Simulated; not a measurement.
# ZrBrCl: from a guess to a relaxed structure

Aim: relax a trial structure of ZrBrCl and see where it ends.

Program: an electronic-structure code. Level of theory: DFT PBE, scalar-relativistic, plane waves, PAW. These are calculated values, not measurements.

### 1 The structure to begin with

Symmetry: P3m1, No. 156, trigonal system. The conventional cell has a = 3.908 Å, b = 3.908 Å, c = 17.000 Å, α = 90.00°, β = 90.00°, γ = 120.00°. Zr (site symmetry 3m) is surrounded by 3 Cl at 2.64 Å and 3 Br at 2.76 Å. Br (site symmetry 3m) has 3 Zr at 2.76 Å as nearest neighbours. Around Cl (site symmetry 3m) lie 3 Zr at 2.64 Å.

As a file:

```xyz
3
Lattice="3.9082 0.0000 0.0000 -1.9541 3.3846 0.0000 0.0000 0.0000 17.0000" Properties=species:S:1:pos:R:3 pbc="T T F"
Zr    0.0000    0.0000    8.3920
Br    1.9541    1.1282    9.9815
Cl    0.0000    2.2564    7.0185
```

Recipe of the guess: Janus sheet modelled on a layer of NdS2, with Zr on the Nd sites and Cl on the S sites. Its size is a rough estimate.

Only a and b are periodic; c spans vacuum, so the box's volume, pressure and space group aren't properties of the sheet.

### 2 The guess as it stands, on a coarse mesh

input.yaml reads:

```yaml
crystal:
  lattice:
    - [3.90824231, 0.0, 0.0]
    - [-1.95412163, 3.38463693, 0.0]
    - [0.0, 0.0, 17.0]
  atoms:
    - { symbol: Zr, position: [0.0, 0.0, 0.49364706] }
    - { symbol: Br, position: [0.66666667, 0.33333333, 0.58714609] }
    - { symbol: Cl, position: [0.33333333, 0.66666667, 0.41285391] }
  periodic: [true, true, false]
basis:
  ecutwfc: 420
kpoints:
  mp_grid: { grid: [6, 6, 1] }
hamiltonian:
  xc: pbe
scf:
  occupations: { method: gaussian, width: 0.1 }
  lower_state_search: "off"
output:
  forces: true
  stress: true
  eigenvalues: true
```

The run is started by

```
$ dft run input.yaml --threads 1 --pin off --max-ram 2560MiB --backend cpu --events-out ev --progress --plain --runs-dir out
```

The program printed, cut to the lines that bear on the results:

```text
Warning: crystal.periodic: the lattice vector that does not repeat stood 0.000° off the slab's normal, 17.000 Å along it as the deck builds it. The run solves the slab on a vector along the normal, 29.726 Å long, with every atom where it was (on the deck's vector they left 14.04 Å outside [...]
Warning: the atoms were moved onto the symmetric positions of the space group found under crystal.symmetry.tolerance 1.0e-5 (fractional; no operation is sought that the atoms, as they stand in a round, miss by more than twice it, and no atom is moved by as much as it), and the run uses [...]
Warning: RAYON_NUM_THREADS=1 ignored (pool sized by the plan → 1); use --threads N
[...]
Pseudopotentials: kind: paw
Pseudopotential: Zr, paw, valence charge 12, recommended cutoff 420 eV (normal), Zr.paw
Pseudopotential: Br, paw, valence charge 7, recommended cutoff 420 eV (normal), Br.paw
Pseudopotential: Cl, paw, valence charge 7, recommended cutoff 420 eV (normal), Cl.paw
Functional definition: PBE
[...]
SCF iter   7: F=-8049.962974 eV  HF=-8049.962974 eV  |F-HF|=4.11e-8  |Δ(HF+E_count)|=   1.02e-7  Δρ=1.46e-6  dr2=8.16e-9  ethr=3.85e-10  ⟨swp⟩=11.6  Hψ=768  notcnv=0
[...]
SCF converged after 7 iterations
Free energy (F): -8049.962974 eV
[...]
E sigma→0 (E₀):  -8049.959300 eV
Entropy (-TS):   -0.007347 eV (-2.449 meV/atom)
Fermi energy:    -3.444066 eV
[...]
--- Forces (eV/Å), atoms counted from 1 ---
  atom   1  Zr    -0.00000000     0.00000000    -0.10360313
  atom   2  Br     0.00000000    -0.00000000     0.65876413
  atom   3  Cl    -0.00000000     0.00000000    -0.55516638
[...]
--- 2D stress c σ (N/m, compression-positive) ---
       -3.015177      -0.000000      -0.000000
       -0.000000      -3.015177       0.000000
        0.000000       0.000000       0.000000
  P = ½ c Tr σ = -3.0152 N/m
--- Band table (eV; the first three rows and the last of 7) ---
  k-point 0: bands = ["-53.6714", "-31.7497", "-31.6995", "-31.6995", "-21.3139", "-20.6287", "-10.4054", "-9.6019", "-9.6019", "-8.4358", "-7.9274", "-7.9274", "-3.6127", "-3.6127", "-3.1512", "-1.9540", "-1.3898"]
[...]
```

Run time: 14 s. Hardware: 1 thread of Intel Xeon at 2.50GHz (Skylake/Cascade Lake), shared host; peak memory 0.48 GiB.

The probe gives largest force 0.66 eV/Å, gap on this mesh none (metal). A guess like this is first relaxed loosely on the coarse mesh.

[end of part 1 of 3]
